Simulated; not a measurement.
# ZrO (Cmmm): reference runs

How does ZrO come out in PBE? The cell is run as given.

Everything below comes from runs of the program. Logs are shortened: lines on timing, memory, paths and dates and some standing lists are left out, and cuts for length are marked.

## (1) The cell of the first run

It takes space group Cmmm (No. 65, orthorhombic). The conventional cell has a = 3.653 Å, b = 5.838 Å, c = 2.620 Å, α = 90.00°, β = 90.00°, γ = 90.00°. Around Zr (site symmetry mmm) lie 2 O at 1.83 Å. O (site symmetry mmm) is surrounded by 2 Zr at 1.83 Å.

The cell was built by a generator and needn't be a form met in nature.

## (2) Single point, PBE

input.yaml reads:

```yaml
crystal:
  lattice:
    - [1.82663986, -2.91884927, 0.0]
    - [1.82663986, 2.91884927, 0.0]
    - [0.0, 0.0, 2.61993837]
  atoms:
    - { symbol: Zr, position: [0.0, 0.0, 0.0] }
    - { symbol: O, position: [0.5, 0.5, 0.0] }
hamiltonian:
  xc: pbe
  pseudopotentials: { kind: paw }
kpoints:
  mp_grid: { grid: [9, 9, 10] }
scf:
  occupations: { method: fermi_dirac, width: 0.05 }
output:
  forces: true
  stress: true
  eigenvalues: true
```

Potentials or basis: built-in PAW.

Started as:

```
dft run input.yaml --threads 2 --pin off --max-ram 5632MiB --backend cpu --events-out ev --progress --plain --runs-dir out
```

Standard output:

```text
Warning: RAYON_NUM_THREADS=2 ignored (pool sized by the plan → 2); use --threads N
Engine: dft, aarch64-unknown-linux-gnu
Pseudopotentials: kind: paw
Pseudopotential: Zr, paw, valence charge 12, recommended cutoff 420 eV (normal), Zr.paw
Pseudopotential: O, paw, valence charge 6, recommended cutoff 420 eV (normal), O.paw
Functional definition: PBE
  parameter kappa = 0.804
  parameter beta = 0.06672455060314922
  exchange = pbe_x(kappa = kappa, mu = beta*pi^2/3)
  correlation = pbe_c(beta = beta)
Crystal: 2 atoms, lattice volume = 27.937 Å³
Basis set: ecut = 420 eV, 559 PW (Γ), exchange–correlation on 48×48×36 points (8 copies of the dense FFT grid, shifted against one another)
Bands: 13, of which v1, the nominal top of the filled ones, is band 9 counted from 1 (8 counted from 0)
Symmetry: 8 space group operations
Space group: Cmmm (ITA 65), of the structure as read, at distance tolerance 3.0e-5 Å
k-points: 150 of 810
Non-local potential: Zr, projectors of the file, l = 0: 3, l = 1: 2, l = 2: 2, l = 3: 2
Non-local potential: O, projectors of the file, l = 0: 2, l = 1: 2, l = 2: 1
PAW form: soft (Blöchl's): semilocal exchange-correlation on the pseudo side does not see the compensation charge
PAW one-centre angular grid: Zr, 590 points (default); XC on 64 Gauss nodes
PAW one-centre angular grid: O, 110 points (default); XC on 64 Gauss nodes
Initial density: superposition of atomic densities (neutral atoms: chi_scale 0, normalization atom), corrected by the library's trained network
Initial wavefunctions: pseudopotential atomic-orbital guess
Functional: x = pbe(κ = 0.804, μ = 0.2195149727645171), c = pbe(β = 0.06672455060314922)
SCF iter   1: F=—  HF=-4750.125014 eV  |F-HF|=—  |Δ(HF+E_count)|=         —  Δρ=1.55e-2  dr2=5.38e-2  ethr=1.77e-3  ⟨swp⟩=5.1  Hψ=10248  notcnv=0
preconditioner: auto → none  [metal: Δε(μ)=0.032 eV  Ē_g=10.584 eV  σ=0.050 eV  W_gap=0.16  n_scr=8 (ndim 8)  ℏωp=22.2 eV  f_vac=0.000  D(μ)=1.13/eV (n_scr^D=8)  sad-step TF]
SCF iter   2: F=—  HF=-4750.118355 eV  |F-HF|=—  |Δ(HF+E_count)|=   6.66e-3  Δρ=9.38e-3  dr2=2.31e-2  ethr=2.99e-4  ⟨swp⟩=1.1  Hψ=3179  notcnv=0
SCF iter   3: F=—  HF=-4750.113732 eV  |F-HF|=—  |Δ(HF+E_count)|=   4.62e-3  Δρ=6.31e-4  dr2=5.94e-5  ethr=1.28e-4  ⟨swp⟩=2.4  Hψ=3263  notcnv=0
SCF iter   4: F=—  HF=-4750.113687 eV  |F-HF|=—  |Δ(HF+E_count)|=   4.51e-5  Δρ=1.09e-4  dr2=1.03e-6  ethr=3.30e-7  ⟨swp⟩=2.4  Hψ=3613  notcnv=0
iter 5 did not close the SCF: its close was put off for the readings that it lacked (scf_convergence_deferred on its scf_iter line)
SCF iter   5: F=-4750.113688 eV  HF=-4750.113688 eV  |F-HF|=4.10e-9  |Δ(HF+E_count)|=   1.26e-6  Δρ=1.62e-5  dr2=3.67e-8  ethr=5.74e-9  ⟨swp⟩=2.1  Hψ=2728  notcnv=0
SCF iter   6: F=-4750.113688 eV  HF=-4750.113688 eV  |F-HF|=2.48e-9  |Δ(HF+E_count)|=   1.47e-8  Δρ=4.56e-6  dr2=3.47e-9  ethr=2.04e-10  ⟨swp⟩=2.8  Hψ=6823  notcnv=0
the search or the solves at the SCF's close seem to have found levels that the self-consistency loop had missed (the run counts 1). By its estimate they hold under 1e-12 electrons; where the run keeps them, the occupations were computed again with them
SCF 1 converged in 6 iterations: F = -4750.113688 eV  dr2 = 3.47e-9
SCF converged after 6 iterations
Free energy (F): -4750.113688 eV
Harris-Foulkes:  -4750.113688 eV  (|F-HF|=2.48e-9)
Internal energy: -4750.103684 eV  (E = F + TS)
E sigma→0 (E₀):  -4750.108686 eV
Entropy (-TS):   -0.010004 eV (-5.002 meV/atom)
Fermi energy:    14.337487 eV
--- Per-component energies (eV) ---
  E_band       = -75.446908
  E_kinetic    = 525.990906
  E_local      = -1013.317401  (includes V_loc(G=0)·N_el)
  E_nonlocal   = 128.998841
  E_hartree    = 345.381004
  E_xc         = -239.433665
  E_vxc        = -290.444166  (∫ρ·V_xc dr)
  E_paw        = -3113.427014  (= ΣΔE_a)
  E_vpaw       = -117.438129  (= ΣTr[D̂ρ^β])
  E_aug_tail   = 0.002529  (compensation charges beyond the density's cutoff)
  E_ewald      = -1384.298883
  E_smearing   = -0.010004  (= −TS)
  E_closure    = -0.000000  (closes the sum)
  Σ components = -4750.113688   (vs F -4750.113688, Δ=0.00e0)
--- Forces (eV/Å), atoms counted from 1 ---
  atom   1  Zr    -0.00000000     0.00000000     0.00000000
  atom   2  O      0.00000000    -0.00000000     0.00000000
  max |Σ_I F_I| component: 1.58e-30 eV/Å
--- Stress (GPa, compression-positive) ---
      145.294847       0.000000      -0.000000
        0.000000      -0.412725       0.000000
       -0.000000       0.000000      41.035699
  P = ⅓ Tr σ = 61.9726 GPa (619.726 kbar)
--- Band table (eV; the first three rows and the last of 150) ---
  k-point 0: bands = ["-34.5948", "-13.3640", "-12.4684", "-11.2535", "-6.1880", "9.3487", "10.6137", "11.4870", "12.1648", "12.7780", "13.5720", "19.4687", "19.9688"]
  k-point 1: bands = ["-34.5566", "-13.3339", "-12.4380", "-11.5418", "-6.1279", "9.4035", "10.4448", "11.8235", "12.1832", "13.1765", "13.6990", "18.5624", "19.0317"]
  k-point 2: bands = ["-34.4552", "-13.2540", "-12.3575", "-12.2527", "-5.9664", "9.5506", "9.7705", "12.2326", "12.6286", "14.0552", "14.6709", "16.8544", "17.3214"]
  k-point 149: bands = ["-34.1358", "-13.8156", "-13.1402", "-12.4979", "-5.5085", "8.4067", "9.3953", "11.1853", "12.3665", "13.0893", "18.1586", "19.4828", "24.0414"]
```

It took 2.7 s on 2 threads of Arm Neoverse V1, shared host; peak memory 0.34 GiB.

Results:

| Quantity | Value |
| --- | --- |
| Free energy | -4750.1137 eV |
| Pressure | 62.0 GPa |
| Band gap on the k mesh | none (metal or under the smearing width) |

Stress tensor (GPa, compression positive):
```
145.29   0.00   0.00
  0.00  -0.41   0.00
  0.00   0.00  41.04
```

Caveat: the pressure on the cell as given is tens of GPa; the pressure holds a Pulay correction of +0.5 GPa for the finite cutoff.
